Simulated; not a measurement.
Debugging vertical energies of changing the electron count of C2H5BO, SMILES BC(=C)O (unnamed code's Python interface).

`c2h5bo.py`:
```python
import dft


def energy_of(molecule, charge=0, unpaired=0):
    calc = (
        molecule.calculation()
        .basis(gaussian='def2-SVPD')
        .functional('r2scan')
        .stress()
    )
    if charge:
        calc = calc.charge(charge)
    if unpaired:
        calc = calc.spin('collinear', total=unpaired)
    return calc.run().report['free_energy_ev']

geometry = (
    dft.Crystal.molecule()
    .atom('B', [0.2762, 1.2342, 0.1023])
    .atom('C', [-0.0999, -0.2592, 0.1141])
    .atom('C', [0.0557, -1.0033, -0.9833])
    .atom('O', [-0.5076, -0.8375, 1.2753])
    .atom('H', [0.6422, 1.7856, -0.9088])
    .atom('H', [0.0601, 1.9505, 1.0575])
    .atom('H', [-0.1106, -2.0611, -0.9404])
    .atom('H', [0.503, -0.5629, -1.8996])
    .atom('H', [-0.7306, -0.2926, 2.1658])
)

parent = energy_of(geometry, 0, 0)
cation = energy_of(geometry, 1, 1)
print(f'E(N)   = {parent:.5f} eV')
print(f'E(N-1) = {cation:.5f} eV  (1 unpaired)')
print(f'vertical ionisation energy {cation - parent:.3f} eV')
anion = energy_of(geometry, -1, 1)
print(f'E(N+1) = {anion:.5f} eV  (1 unpaired)')
print(f'vertical electron affinity {parent - anion:.3f} eV' + ('' if anion < parent else ' (unbound in this basis)'))
print(f'fundamental gap IP - EA = {cation + anion - 2 * parent:.3f} eV')
```

```console
$ python c2h5bo.py
Traceback (most recent call last):
  File "c2h5bo.py", line 30, in <module>
    parent = energy_of(geometry, 0, 0)
  File "c2h5bo.py", line 15, in energy_of
    return calc.run().report['free_energy_ev']
           ~~~~~~~~^^
  ...
dft.RefusalError: invalid value for `basis.gaussian`: such a run doesn't read output.stress; remove what it names
$ echo $?
1
```
(Library frames cut from the traceback.)

Find the fault and give the corrected script.

The fault: a molecule has no stress. Mended:

```diff
--- before
+++ after
@@ -8,3 +8,2 @@
         .functional('r2scan')
-        .stress()
     )
```

With that change:

```console
$ python c2h5bo.py
E(N)   = -4870.75682 eV
E(N-1) = -4861.40320 eV  (1 unpaired)
vertical ionisation energy 9.354 eV
E(N+1) = -4871.07182 eV  (1 unpaired)
vertical electron affinity 0.315 eV
fundamental gap IP - EA = 9.039 eV
```

Caveats:
- Total energies depend on the basis set; only differences at equal settings carry meaning.
- The geometry is a force-field or estimated start, not a minimum of this method, and the basis set is short of its limit. All parts are taken at fixed geometry, without zero-point energy. At an unrelaxed start these energies can be a whole eV from those at the minimum, and a small affinity can change sign.
- The whole script took 36 s on 1 thread of Arm Neoverse V1, with other jobs on the host, peak memory 0.24 GiB.
